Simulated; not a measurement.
# NiSn: magnetic states, part 2 of 3

Aim, for NiSn: relax the cell, then find which magnetic order is lowest.

DFT PBE, scalar-relativistic, plane waves, PAW.

## Step 3: Full relaxation

Input file input.yaml:

```yaml
crystal:
  lattice:
    - [2.0194551066, 2.0194551066, 4.0389102132]
    - [2.0194551066, 4.0389102132, 2.0194551066]
    - [4.0389102132, 2.0194551066, 2.0194551066]
  atoms:
    - { symbol: Ni, position: [0.0, 0.0, 0.0] }
    - { symbol: Sn, position: [0.5, 0.5, 0.5] }
basis:
  ecutwfc: 420
kpoints:
  mp_grid: { grid: [18, 18, 18] }
hamiltonian:
  xc: pbe
scf:
  occupations: { method: gaussian, width: 0.1 }
output:
  forces: true
  stress: true
  eigenvalues: true
  write_density: true
  write_potential: true
  elf: true
  volumetric_format: npy
relax:
  adjacent_minimum: "off"
  f_tol: 0.01
  max_steps: 80
  cell: { stress_tol: 0.05 }
```

Command:

```
dft run input.yaml --threads 1 --pin off --max-ram 2560MiB --backend cpu --events-out ev --progress --plain --runs-dir out
```

The program printed:

```text
Warning: RAYON_NUM_THREADS=1 ignored (pool sized by the plan → 1); use --threads N
basis.fft_grid_basis auto: the FFT boxes are laid along the combinations [[1, -1, 0], [0, 1, 0], [0, -1, 1]] of the cell's own vectors, 2.856, 4.947 and 2.856 Å long. The dense box has 20×36×20 points. Along the cell's own vectors, as sized, it would have 36×36×36, 3.24 times as many. Of the 12 symmetry operations that the crystal satisfies within crystal.symmetry.tolerance (time reversal apart; of a slab, those that keep its plane) the dense box along the cell's own vectors carries 12, and the one as laid loses 8 of those. basis.fft_grid_basis: typed keeps the cell's own vectors: state it where this run's energies or levels are differenced outside the engine with another run's, or held beside a run that keeps those vectors. Those combinations have planes normal to reciprocal vector 3, as the cell's own vectors have. Each planar average written beside output.write_density, output.write_potential has a row for each plane of the box: 20. The volumetric files lie along those combinations, not along the cell's own vectors: a cube or XSF file states them, and fields.json those of NumPy files.
Engine: dft, x86_64-unknown-linux-gnu
Pseudopotentials: kind: paw
Pseudopotential: Ni, paw, valence charge 18, recommended cutoff 420 eV (normal), Ni.paw
Pseudopotential: Sn, paw, valence charge 14, recommended cutoff 420 eV (normal), Sn.paw
Functional definition: PBE
  parameter kappa = 0.804
  parameter beta = 0.06672455060314922
  exchange = pbe_x(kappa = kappa, mu = beta*pi^2/3)
  correlation = pbe_c(beta = beta)
Crystal: 2 atoms, lattice volume = 32.943 Å³
Basis set: ecut = 420 eV, 663 PW (Γ), FFT grids on a1−a2, a2, −a2+a3, exchange–correlation on 40×72×40 points (8 copies of the dense FFT grid, shifted against one another)
Bands: 20, of which v1, the nominal top of the filled ones, is band 16 counted from 1 (15 counted from 0)
Symmetry: 12 space group operations
Space group: R-3m (ITA 166), of the structure as read, at distance tolerance 3.2e-5 Å
k-points: 580 of 5832
Non-local potential: Ni, projectors of the file, l = 0: 3, l = 1: 2, l = 2: 3, l = 3: 1
Non-local potential: Sn, projectors of the file, l = 0: 2, l = 1: 2, l = 2: 2, l = 3: 2
PAW form: soft (Blöchl's): semilocal exchange-correlation on the pseudo side does not see the compensation charge
PAW one-centre angular grid: Ni, 590 points (default); XC on 64 Gauss nodes
PAW one-centre angular grid: Sn, 590 points (default); XC on 64 Gauss nodes
Initial density: superposition of atomic densities (neutral atoms: chi_scale 0, normalization atom), corrected by the library's trained network
Initial wavefunctions: pseudopotential atomic-orbital guess
Functional: x = pbe(κ = 0.804, μ = 0.2195149727645171), c = pbe(β = 0.06672455060314922)
SCF iter   1: F=—  HF=-11863.112127 eV  |F-HF|=—  |Δ(HF+E_count)|=         —  Δρ=4.47e-3  dr2=3.23e-3  ethr=1.77e-3  ⟨swp⟩=5.3  Hψ=47989  notcnv=0
preconditioner: auto → Kerker (q_TF=auto, 2.715 Å⁻¹)  [metal: Δε(μ)=0.010 eV  Ē_g=15.565 eV  σ=0.100 eV  W_gap=0.06  n_scr=16 (ndim 8)  ℏωp=31.7 eV  f_vac=0.000  D(μ)=1.29/eV (n_scr^D=8)]
SCF iter   2: F=—  HF=-11863.111011 eV  |F-HF|=—  |Δ(HF+E_count)|=   1.12e-3  Δρ=1.54e-3  dr2=4.34e-4  ethr=1.01e-5  ⟨swp⟩=2.0  Hψ=19718  notcnv=0
SCF iter   3: F=—  HF=-11863.111040 eV  |F-HF|=—  |Δ(HF+E_count)|=   2.90e-5  Δρ=4.91e-4  dr2=7.66e-5  ethr=1.36e-6  ⟨swp⟩=1.0  Hψ=11602  notcnv=0
SCF iter   4: F=—  HF=-11863.111036 eV  |F-HF|=—  |Δ(HF+E_count)|=   4.23e-6  Δρ=1.93e-4  dr2=1.86e-5  ethr=2.40e-7  ⟨swp⟩=2.0  Hψ=13907  notcnv=0
SCF iter   5: F=—  HF=-11863.111034 eV  |F-HF|=—  |Δ(HF+E_count)|=   1.77e-6  Δρ=9.13e-5  dr2=3.58e-6  ethr=5.82e-8  ⟨swp⟩=1.0  Hψ=11598  notcnv=0
SCF iter   6: F=—  HF=-11863.111034 eV  |F-HF|=—  |Δ(HF+E_count)|=   4.13e-7  Δρ=1.71e-5  dr2=1.05e-7  ethr=1.12e-8  ⟨swp⟩=1.1  Hψ=11704  notcnv=0
SCF iter   7: F=-11863.111034 eV  HF=-11863.111034 eV  |F-HF|=1.58e-9  |Δ(HF+E_count)|=   1.40e-8  Δρ=5.07e-6  dr2=6.55e-9  ethr=3.13e-10  ⟨swp⟩=8.5  Hψ=69804  notcnv=0
SCF 1 converged in 7 iterations: F = -11863.111034 eV  dr2 = 6.55e-9
relax step   1: F+E_penalty+E_count = -11863.11103364 eV  Δ(F+E_penalty+E_count) = +0.000e0 eV  max|allowed force component| = 3.113e-28 eV/Å  Δτ_max = 0.0000 Å  P = +7.464 GPa  Ω = 32.943 Å³  (7 SCF iters, dr2 threshold 1.00e-7 eV, accepted)
Crystal: 2 atoms, lattice volume = 34.525 Å³
Basis set: ecut = 420 eV, 651 PW (Γ), FFT grids on a1−a2, a2, −a2+a3, exchange–correlation on 40×72×40 points (8 copies of the dense FFT grid, shifted against one another)
Initial density: handed on by an earlier stage of this run
Initial wavefunctions: those handed on with the density
iter 1 solved again at ethr=2.76e-5 eV; its pass at ethr=3.10e-3 eV (dr2=8.82e-3 eV) is discarded
SCF iter   1: F=—  HF=-11863.528965 eV  |F-HF|=—  |Δ(HF+E_count)|=         —  Δρ=6.25e-3  dr2=8.47e-3  ethr=2.76e-5  ⟨swp⟩=2.0  Hψ=83625  notcnv=0
preconditioner: auto → Kerker (q_TF=auto, 2.694 Å⁻¹)  [metal: Δε(μ)=0.007 eV  Ē_g=15.314 eV  σ=0.100 eV  W_gap=0.04  n_scr=14 (ndim 8)  ℏωp=31.0 eV  f_vac=0.000  D(μ)=1.48/eV (n_scr^D=14)]
SCF iter   2: F=—  HF=-11863.527944 eV  |F-HF|=—  |Δ(HF+E_count)|=   1.02e-3  Δρ=3.66e-3  dr2=3.55e-3  ethr=2.65e-5  ⟨swp⟩=1.0  Hψ=11600  notcnv=0
SCF iter   3: F=—  HF=-11863.527207 eV  |F-HF|=—  |Δ(HF+E_count)|=   7.37e-4  Δρ=6.76e-4  dr2=1.35e-4  ethr=1.11e-5  ⟨swp⟩=2.2  Hψ=17182  notcnv=0
SCF iter   4: F=—  HF=-11863.527199 eV  |F-HF|=—  |Δ(HF+E_count)|=   8.11e-6  Δρ=2.89e-4  dr2=1.80e-5  ethr=4.21e-7  ⟨swp⟩=2.1  Hψ=16646  notcnv=0
SCF iter   5: F=—  HF=-11863.527198 eV  |F-HF|=—  |Δ(HF+E_count)|=   5.75e-7  Δρ=6.48e-5  dr2=6.63e-7  ethr=5.61e-8  ⟨swp⟩=2.0  Hψ=16095  notcnv=0
SCF iter   6: F=-11863.527198 eV  HF=-11863.527198 eV  |F-HF|=8.26e-9  |Δ(HF+E_count)|=   8.48e-8  Δρ=1.42e-5  dr2=6.46e-8  ethr=6.25e-10  ⟨swp⟩=11.3  Hψ=97845  notcnv=0
SCF 2 converged in 6 iterations: F = -11863.527198 eV  dr2 = 6.46e-8
relax step   2: F+E_penalty+E_count = -11863.52719822 eV  Δ(F+E_penalty+E_count) = -4.162e-1 eV  max|allowed force component| = 4.838e-29 eV/Å  Δτ_max = 0.0000 Å  P = -0.665 GPa  Ω = 34.525 Å³  energy of the carried Pulay correction = -8.659e-4 eV  (6 SCF iters, dr2 threshold 2.00e-7 eV, accepted)
Crystal: 2 atoms, lattice volume = 33.609 Å³
Basis set: ecut = 420 eV, 657 PW (Γ), FFT grids on a1−a2, a2, −a2+a3, exchange–correlation on 40×72×40 points (8 copies of the dense FFT grid, shifted against one another)
iter 1 solved again at ethr=9.59e-5 eV; its pass at ethr=3.10e-3 eV (dr2=3.07e-2 eV) is discarded
SCF iter   1: F=—  HF=-11863.695296 eV  |F-HF|=—  |Δ(HF+E_count)|=         —  Δρ=8.82e-3  dr2=3.17e-2  ethr=9.59e-5  ⟨swp⟩=2.1  Hψ=79451  notcnv=0
preconditioner: auto → Kerker (q_TF=auto, 2.706 Å⁻¹)  [metal: Δε(μ)=0.007 eV  Ē_g=15.489 eV  σ=0.100 eV  W_gap=0.04  n_scr=14 (ndim 8)  ℏωp=31.4 eV  f_vac=0.000  D(μ)=1.43/eV (n_scr^D=14)]
SCF iter   2: F=—  HF=-11863.692424 eV  |F-HF|=—  |Δ(HF+E_count)|=   2.87e-3  Δρ=4.43e-3  dr2=1.08e-2  ethr=9.59e-5  ⟨swp⟩=1.1  Hψ=12443  notcnv=0
SCF iter   3: F=—  HF=-11863.690626 eV  |F-HF|=—  |Δ(HF+E_count)|=   1.80e-3  Δρ=1.00e-3  dr2=7.94e-4  ethr=3.37e-5  ⟨swp⟩=1.4  Hψ=12771  notcnv=0
SCF iter   4: F=—  HF=-11863.690593 eV  |F-HF|=—  |Δ(HF+E_count)|=   3.25e-5  Δρ=5.59e-4  dr2=7.14e-5  ethr=2.48e-6  ⟨swp⟩=2.0  Hψ=15910  notcnv=0
SCF iter   5: F=—  HF=-11863.690586 eV  |F-HF|=—  |Δ(HF+E_count)|=   7.56e-6  Δρ=1.13e-4  dr2=4.52e-6  ethr=2.23e-7  ⟨swp⟩=2.2  Hψ=18221  notcnv=0
SCF iter   6: F=—  HF=-11863.690586 eV  |F-HF|=—  |Δ(HF+E_count)|=   2.84e-7  Δρ=3.21e-5  dr2=7.44e-7  ethr=1.41e-8  ⟨swp⟩=2.6  Hψ=19673  notcnv=0
SCF iter   7: F=-11863.690585 eV  HF=-11863.690585 eV  |F-HF|=4.43e-8  |Δ(HF+E_count)|=   1.77e-7  Δρ=1.13e-5  dr2=4.02e-8  ethr=6.25e-10  ⟨swp⟩=12.6  Hψ=105978  notcnv=0
SCF 3 converged in 7 iterations: F = -11863.690585 eV  dr2 = 4.02e-8
relax step   3: F+E_penalty+E_count = -11863.69058536 eV  Δ(F+E_penalty+E_count) = -1.634e-1 eV  max|allowed force component| = 1.178e-28 eV/Å  Δτ_max = 0.0000 Å  P = +1.573 GPa  Ω = 33.609 Å³  energy of the carried Pulay correction = -4.611e-4 eV  (7 SCF iters, dr2 threshold 2.00e-7 eV, accepted)
[... from here on, the SCF cycles and remarks between the steps are left out ...]
relax step   4: F+E_penalty+E_count = -11863.80477550 eV  Δ(F+E_penalty+E_count) = -1.142e-1 eV  max|allowed force component| = 1.315e-28 eV/Å  Δτ_max = 0.0000 Å  P = -1.996 GPa  Ω = 34.932 Å³  energy of the carried Pulay correction = -1.187e-3 eV  (6 SCF iters, dr2 threshold 2.00e-7 eV, accepted)
relax step   5: F+E_penalty+E_count = -11863.81645018 eV  Δ(F+E_penalty+E_count) = -1.167e-2 eV  max|allowed force component| = 4.418e-29 eV/Å  Δτ_max = 0.0000 Å  P = +0.699 GPa  Ω = 34.199 Å³  energy of the carried Pulay correction = -8.544e-4 eV  (6 SCF iters, dr2 threshold 2.00e-7 eV, accepted)
relax step   6: F+E_penalty+E_count = -11863.81678413 eV  Δ(F+E_penalty+E_count) = -3.339e-4 eV  max|allowed force component| = 1.683e-28 eV/Å  Δτ_max = 0.0000 Å  P = -0.070 GPa  Ω = 34.428 Å³  energy of the carried Pulay correction = -9.674e-4 eV  (6 SCF iters, dr2 threshold 2.00e-7 eV, accepted)
relax step   7: F+E_penalty+E_count = -11863.81680079 eV  Δ(F+E_penalty+E_count) = -1.667e-5 eV  max|allowed force component| = 9.677e-29 eV/Å  Δτ_max = 0.0000 Å  P = -0.001 GPa  Ω = 34.406 Å³  energy of the carried Pulay correction = -9.563e-4 eV  (6 SCF iters, dr2 threshold 1.47e-8 eV, accepted)
relax step   8: F+E_penalty+E_count = -11863.82792032 eV  Δ(F+E_penalty+E_count) = -1.112e-2 eV  max|allowed force component| = 9.677e-29 eV/Å  Δτ_max = 0.0000 Å  P = +0.635 GPa  Ω = 34.406 Å³  stress off target by 9.76e-1 GPa  SCF on the basis re-selected at this cell (its energy is not comparable with the rows above)  (8 SCF iters)
relax step   9: F+E_penalty+E_count = -11863.82985150 eV  Δ(F+E_penalty+E_count) = -1.931e-3 eV  max|allowed force component| = 6.942e-29 eV/Å  Δτ_max = 0.0000 Å  P = +0.180 GPa  Ω = 34.651 Å³  energy of the carried Pulay correction = -1.155e-4 eV  (6 SCF iters, dr2 threshold 2.00e-7 eV, accepted)
relax step  10: F+E_penalty+E_count = -11863.83013685 eV  Δ(F+E_penalty+E_count) = -2.853e-4 eV  max|allowed force component| = 3.366e-29 eV/Å  Δτ_max = 0.0000 Å  P = +0.004 GPa  Ω = 34.766 Å³  energy of the carried Pulay correction = -1.715e-4 eV  (6 SCF iters, dr2 threshold 2.00e-7 eV, accepted)
relax step  11: F+E_penalty+E_count = -11863.83015364 eV  Δ(F+E_penalty+E_count) = -1.679e-5 eV  max|allowed force component| = 4.418e-29 eV/Å  Δτ_max = 0.0000 Å  P = -0.004 GPa  Ω = 34.790 Å³  energy of the carried Pulay correction = -1.820e-4 eV  (6 SCF iters, dr2 threshold 1.25e-8 eV, accepted)
iter 1 solved again at ethr=2.15e-8 eV; its pass at ethr=3.10e-3 eV (dr2=6.88e-6 eV) is discarded
SCF iter   1: F=—  HF=-11863.830211 eV  |F-HF|=—  |Δ(HF+E_count)|=         —  Δρ=2.89e-4  dr2=6.36e-7  ethr=2.15e-8  ⟨swp⟩=3.6  Hψ=83526  notcnv=0
SCF iter   2: F=—  HF=-11863.830302 eV  |F-HF|=—  |Δ(HF+E_count)|=   9.06e-5  Δρ=1.47e-4  dr2=1.64e-7  ethr=1.99e-9  ⟨swp⟩=1.0  Hψ=11601  notcnv=0
SCF iter   3: F=—  HF=-11863.830334 eV  |F-HF|=—  |Δ(HF+E_count)|=   3.16e-5  Δρ=1.63e-6  dr2=2.07e-10  ethr=5.14e-10  ⟨swp⟩=1.0  Hψ=11600  notcnv=0
SCF iter   4: F=—  HF=-11863.830334 eV  |F-HF|=—  |Δ(HF+E_count)|=   1.75e-9  Δρ=4.48e-7  dr2=4.27e-11  ethr=1.00e-12  ⟨swp⟩=2.0  Hψ=20827  notcnv=0
iter 5 did not close the SCF: its close was put off for the readings that it lacked (scf_convergence_deferred on its scf_iter line)
SCF iter   5: F=-11863.830334 eV  HF=-11863.830334 eV  |F-HF|=7.28e-12  |Δ(HF+E_count)|=  2.55e-11  Δρ=1.70e-7  dr2=4.66e-12  ethr=1.00e-12  ⟨swp⟩=1.0  Hψ=11600  notcnv=0
SCF iter   6: F=-11863.830334 eV  HF=-11863.830334 eV  |F-HF|=0.00e0  |Δ(HF+E_count)|=  3.64e-12  Δρ=2.78e-8  dr2=1.57e-13  ethr=1.00e-12  ⟨swp⟩=4.2  Hψ=53530  notcnv=0
SCF 12 converged in 6 iterations: F = -11863.830334 eV  dr2 = 1.57e-13
relax step  12: F+E_penalty+E_count = -11863.83033364 eV  Δ(F+E_penalty+E_count) = -1.800e-4 eV  max|allowed force component| = 1.262e-29 eV/Å  Δτ_max = 0.0000 Å  P = -0.012 GPa  Ω = 34.790 Å³  stress off target by 2.49e-2 GPa  SCF on the basis re-selected at this cell (its energy is not comparable with the rows above)  (6 SCF iters)
basis re-selected at this cell: Δ(F+E_penalty+E_count) = -1.800e-4 eV, ΔP = -0.008 GPa vs the last step (what re-selecting the basis moved, of the pressure what is left beyond the Pulay correction that the steps carried, after the strain that the cell walked since its last selection, with what the two solves' SCF thresholds leave and, on support functions, any second-order correction that the steps lacked; it is no measure of the basis error at this ecutwfc). This SCF's stress stands 2.49e-2 GPa from its target on what of the cell is left free (relax.cell.stress_tol is 5.00e-2 GPa) and its largest allowed force component is 1.26e-29 eV/Å (relax.f_tol is 1.00e-2 eV/Å): within both
SCF converged after 6 iterations
Free energy (F): -11863.830334 eV
Harris-Foulkes:  -11863.830334 eV  (|F-HF|=0.00e0)
Internal energy: -11863.822609 eV  (E = F + TS)
E sigma→0 (E₀):  -11863.826472 eV
Entropy (-TS):   -0.007724 eV (-3.862 meV/atom)
Fermi energy:    14.255784 eV
--- Per-component energies (eV) ---
  E_band       = -380.516737
  E_kinetic    = 472.725641
  E_local      = -4832.708651  (includes V_loc(G=0)·N_el)
  E_nonlocal   = 611.595686
  E_hartree    = 2234.990172
  E_xc         = -466.438540
  E_vxc        = -204.409584  (∫ρ·V_xc dr)
  E_paw        = -5775.615729  (= ΣΔE_a)
  E_vpaw       = -897.700717  (= ΣTr[D̂ρ^β])
  E_aug_tail   = 0.000541  (compensation charges beyond the density's cutoff)
  E_ewald      = -4108.371729
  E_smearing   = -0.007724  (= −TS)
  E_closure    = 0.000000  (closes the sum)
  Σ components = -11863.830334   (vs F -11863.830334, Δ=0.00e0)
--- Forces (eV/Å), atoms counted from 1 ---
  atom   1  Ni     0.00000000    -0.00000000     0.00000000
  atom   2  Sn     0.00000000    -0.00000000     0.00000000
  max |Σ_I F_I| component: 5.47e-29 eV/Å
--- Stress (GPa, compression-positive) ---
       -0.011714      -0.006616      -0.006616
       -0.006616      -0.011714      -0.006616
       -0.006616      -0.006616      -0.011714
  P = ⅓ Tr σ = -0.0117 GPa (-0.117 kbar)
--- Band table (eV; the first three rows and the last of 580) ---
  k-point 0: bands = ["-88.4998", "-49.0741", "-48.8465", "-48.8465", "-7.1527", "-7.1527", "-7.0796", "-6.9709", "-6.9709", "2.9132", "11.9397", "12.8421", "12.8421", "12.9222", "12.9222", "13.2872", "17.8913", "21.8023", "21.8023", "25.1085"]
  k-point 1: bands = ["-88.4998", "-49.0741", "-48.8467", "-48.8466", "-7.1539", "-7.1465", "-7.0754", "-6.9740", "-6.9715", "2.9786", "11.9473", "12.6808", "12.8497", "12.8653", "12.9144", "13.5321", "17.9503", "21.2455", "21.6878", "24.7247"]
  k-point 2: bands = ["-88.4998", "-49.0740", "-48.8473", "-48.8468", "-7.1579", "-7.1286", "-7.0625", "-6.9828", "-6.9733", "3.1747", "11.9512", "12.4399", "12.8038", "12.8323", "12.9312", "13.9196", "18.1343", "19.9372", "21.3962", "24.2193"]
  k-point 579: bands = ["-88.4998", "-49.0744", "-48.8466", "-48.8466", "-7.1499", "-7.1499", "-7.0610", "-6.9591", "-6.9591", "4.4036", "7.7167", "12.5246", "12.5835", "12.5835", "12.9398", "12.9398", "22.6182", "22.6182", "24.7409", "24.7409"]
--- Relaxed structure (10 steps of the walk, 10 accepted, 2 SCFs on fresh bases) ---
  F+E_penalty+E_count = -11863.83033364 eV   max|allowed force component| = 1.262e-29 eV/Å   (the final SCF, on the basis selected at the relaxed cell)
  cell:  # Å, volume = 34.7896 Å³
    - [1.4489317181332348, 1.4489317181332355, 3.738525766841537]
    - [1.448931718133235, 3.738525766841537, 1.4489317181332353]
    - [3.738525766841536, 1.4489317181332355, 1.4489317181332353]
  atoms:
    - { symbol: Ni, position: [7.947399350831899e-36, -2.145797824724608e-34, 9.298457240473298e-34] }
    - { symbol: Sn, position: [0.5000000000000002, 0.5, 0.49999999999999994] }
```

Run time: 3.4 min. Hardware: 1 thread of Intel Xeon 6975P-C (Granite Rapids), shared host; peak memory 0.67 GiB.

Relaxation path:

| step | E - E(step 1) (eV/cell) | largest force component (eV/Å) | pressure (GPa) | volume (Å³) |
| --- | --- | --- | --- | --- |
| 1 | 0.0000 | 0.0000 | 7.46 | 32.94 |
| 2 | -0.4162 | 0.0000 | -0.67 | 34.52 |
| 3 | -0.5796 | 0.0000 | 1.57 | 33.61 |
| 4 | -0.6937 | 0.0000 | -2.00 | 34.93 |
| 5 | -0.7054 | 0.0000 | 0.70 | 34.20 |
| 6 | -0.7058 | 0.0000 | -0.07 | 34.43 |
| 7 | -0.7058 | 0.0000 | 0.00 | 34.41 |
| 8 | -0.7169 | 0.0000 | 0.64 | 34.41 |
| 9 | -0.7188 | 0.0000 | 0.18 | 34.65 |
| 10 | -0.7191 | 0.0000 | 0.00 | 34.77 |
| 11 | -0.7191 | 0.0000 | 0.00 | 34.79 |
| 12 | -0.7193 | 0.0000 | -0.01 | 34.79 |

Step 1 is the start. Steps 8, 12 each repeat the geometry before them on a plane-wave basis chosen anew, so the energy can jump there without any move.

Lengths and angles in the start's conventional setting:

|  | before | after | change |
| --- | --- | --- | --- |
| a (Å) | 2.856 | 3.238 | +13.4 % |
| b (Å) | 2.856 | 3.238 | +13.4 % |
| c (Å) | 13.991 | 11.495 | -17.8 % |
| volume (Å³/atom) | 16.47 | 17.39 | +5.6 % |
| shortest distance (Å) | 2.856 | 2.677 | -6.3 % |
| space group (0.01 Å) | R-3m | R-3m | same |

The run keeps the 12 symmetry operations of the start, so it could not have lowered the symmetry.

Axes a, b and c in the maps are those of this run's conventional cell (a, b, c = 3.238, 3.238, 11.495 Å).

Density in a lattice plane of the grid's cell (edges 3.24 and 11.49 Å, at 0.000 of the third edge), which holds Ni and Sn.

Ten even steps from ' ' (0.08 e/Å³) to '@' (60.91 e/Å³):
```
            
            
            
            
            
            
            
            
            
::          
            
            
            
            
            
            
            
            
            
@@..      ..
```
Columns run along the first of these edges and rows up along the second, over one cell in 6 and 20 even steps from the bottom left corner. Atoms in the plane (fractional): Ni at (0.00, 0.00), Sn at (0.00, 0.50).

ELF in the same plane.

Values, 12 rows by 6 columns:
```
0.19 0.22 0.35 0.35 0.36 0.22
0.24 0.29 0.28 0.30 0.28 0.29
0.11 0.22 0.36 0.37 0.36 0.22
0.22 0.20 0.15 0.16 0.15 0.20
0.32 0.33 0.36 0.26 0.35 0.33
0.00 0.10 0.28 0.29 0.28 0.10
0.32 0.33 0.35 0.26 0.36 0.33
0.22 0.20 0.15 0.16 0.15 0.20
0.11 0.22 0.36 0.37 0.36 0.22
0.24 0.29 0.28 0.30 0.28 0.29
0.19 0.22 0.36 0.35 0.35 0.22
0.73 0.35 0.16 0.21 0.16 0.35
```
Columns run along the first of these edges and rows up along the second, over one cell in 6 and 12 even steps from the bottom left corner. Atoms in the plane (fractional): Ni at (0.00, 0.00), Sn at (0.00, 0.50).

Both are smooth fields of the valence electrons: close to the nuclei they are not physical.

(Part 2 of 3 ends here.)
